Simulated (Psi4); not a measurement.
**HSe (SMILES [SeH]): an attempt with Psi4**

Wanted: energy and forces of HSe.

Program for the calculation: Psi4 1.11.

### 1 Starting point

HSe has 2 atoms, charge 0, and is taken as a doublet. As SMILES, `[SeH]`. The coordinates come from a PBE0-D4/def2-TZVP relaxation.

Bond lengths: Se1–H2 1.471 Å.

### 2 The job

File calc.py:

```python
import psi4

psi4.set_memory(1600000000)
psi4.set_num_threads(1)
psi4.set_output_file('psi4.out', False)

geom = psi4.geometry("""
0 2
Se    -0.624700     0.225700    -0.315900
H      0.624700    -0.225700     0.315900
symmetry c1
""")

psi4.set_options({
    'basis': 'cc-pVTZ',
    'reference': 'uks',
    'scf_type': 'df',
    'soscf': True,
})

E, wfn = psi4.gradient("tpssh", return_wfn=True)
print('gradient / Eh bohr^-1')
print(E.np.round(6))
print(f'energy = {wfn.energy():.10f} Eh')
```

On the command line:

```
python calc.py
```

psi4.out:

```text
Psi4 1.11 release

gradient() will perform analytic gradient computation.

   => Loading Basis Set <=

    Name: CC-PVTZ
    Role: ORBITAL
    Keyword: BASIS

         ---------------------------------------------------------
                                   SCF
                              UKS Reference
                        1 Threads,   1525 MiB Core
         ---------------------------------------------------------

  ==> Geometry <==

    Molecular point group: c1
    Full point group: C_inf_v

    Geometry (in Angstrom), charge = 0, multiplicity = 2:

       Center              X                  Y                   Z               Mass
    ------------   -----------------  -----------------  -----------------  -----------------
         SE          -0.000000000000    -0.000000000000    -0.018320102514    79.916521800000
         H            0.000000000000     0.000000000000     1.452711358740     1.007825032230

  Running in c1 symmetry.

  Rotational constants: A = ************  B =      7.82727  C =      7.82727 [cm^-1]
  Rotational constants: A = ************  B = 234655.51450  C = 234655.51450 [MHz]
  Nuclear repulsion =   12.230890797834215

  Charge       = 0
  Multiplicity = 2
  Electrons    = 35
  Nalpha       = 18
  Nbeta        = 17

  ==> Algorithm <==

  SCF Algorithm Type is DF.
  DIIS enabled.
  MOM disabled.
  Fractional occupation disabled.
  Guess Type is SAD.
  Energy threshold   = 1.00e-08
  Density threshold  = 1.00e-08
  Integral threshold = 1.00e-12

  ==> Primary Basis <==

  Basis Set: CC-PVTZ
    Blend: CC-PVTZ
    Number of shells: 21
    Number of basis functions: 57
    Number of Cartesian functions: 64
    Spherical Harmonics?: true
    Max angular momentum: 3

  ==> DFT Potential <==

   => LibXC <=

    Version 7.1.2

   => Composite Functional: TPSSH <=

    TPSSh Hyb-GGA Exchange-Correlation Functional

    Deriv               =              1
    GGA                 =           TRUE
    Meta                =           TRUE

    Exchange Hybrid     =           TRUE
    MP2 Hybrid          =          FALSE

   => Exchange Functionals <=

    0.9000   Tao, Perdew, Staroverov & Scuseria

   => Exact (HF) Exchange <=

    0.1000               HF

   => Correlation Functionals <=

    1.0000   Tao, Perdew, Staroverov & Scuseria

   => LibXC Density Thresholds  <==

    XC_HYB_MGGA_XC_TPSSH:  1.00E-15

   => Molecular Quadrature <=

    Radial Scheme          =       TREUTLER
    Pruning Scheme         =           NONE
    Nuclear Scheme         =       TREUTLER

    Blocking Scheme        =         OCTREE
    BS radius alpha        =              1
    Pruning alpha          =              1
    Radial Points          =             75
    Spherical Points       =            302
    Total Points           =          42789
    Total Blocks           =            379
    Max Points             =            255
    Max Functions          =             57
    Weights Tolerance      =       1.00E-15

   => Loading Basis Set <=

    Name: (CC-PVTZ AUX)
    Role: JKFIT
    Keyword: DF_BASIS_SCF

  ==> Integral Setup <==

  DFHelper Memory: AOs need 0.007 GiB; user supplied 0.943 GiB.
  SCF_SUBTYPE=INCORE selected. In-core MEM_DF algorithm will be used.
  Using in-core AOs.

  ==> MemDFJK: Density-Fitted J/K Matrices <==

    J tasked:                   Yes
    K tasked:                   Yes
    wK tasked:                   No
    Memory [MiB]:               965
    Algorithm:                 Core
    Schwarz Cutoff:           1E-12
    Mask sparsity (%):       0.0000
    Fitting Condition:        1E-10

   => Auxiliary Basis Set <=

  Basis Set: (CC-PVTZ AUX)
    Blend: CC-PVTZ-JKFIT
    Number of shells: 61
    Number of basis functions: 237
    Number of Cartesian functions: 304
    Spherical Harmonics?: true
    Max angular momentum: 4

  Cached 100.0% of DFT collocation blocks in 0.174 [GiB].

  Minimum eigenvalue in the overlap matrix is 4.1537308387E-03.
  Reciprocal condition number of the overlap matrix is 1.0632030056E-03.
    Using symmetric orthogonalization.

  ==> Pre-Iterations <==

  SCF Guess: Superposition of Atomic Densities via on-the-fly atomic UHF (no occupation information).

   -------------------------
    Irrep   Nso     Nmo
   -------------------------
     A         57      57
   -------------------------
    Total      57      57
   -------------------------

  ==> Iterations <==

                           Total Energy        Delta E     RMS |[F,P]|

   @DF-UKS iter SAD: -2399.57864005390138   -2.39958e+03   0.00000e+00
   @DF-UKS iter   1: -2401.53083491335428   -1.95219e+00   2.83880e-02 DIIS/ADIIS
   @DF-UKS iter   2: -2401.51883046722423    1.20044e-02   3.05859e-02 DIIS/ADIIS
   @DF-UKS iter   3: -2402.09122549056383   -5.72395e-01   7.37816e-04 DIIS/ADIIS
```

The script printed:

```text
Traceback (most recent call last):
  File "calc.py", line 21, in <module>
    E, wfn = psi4.gradient("tpssh", return_wfn=True)
RuntimeError:
Fatal Error: Vx: UKS does not support rotated V builds for MGGA's
```

Run time: 4.8 s. Hardware: 1 thread of Intel Xeon Platinum 8488C (Sapphire Rapids), shared host; peak memory 0.77 GiB.

### 3 What went wrong

The job broke off with an error.

The log says `Fatal Error: Vx: UKS does not support rotated V builds for MGGA's`. To mend it: soscf at its default in place of yes. The program turns down these settings as typed.
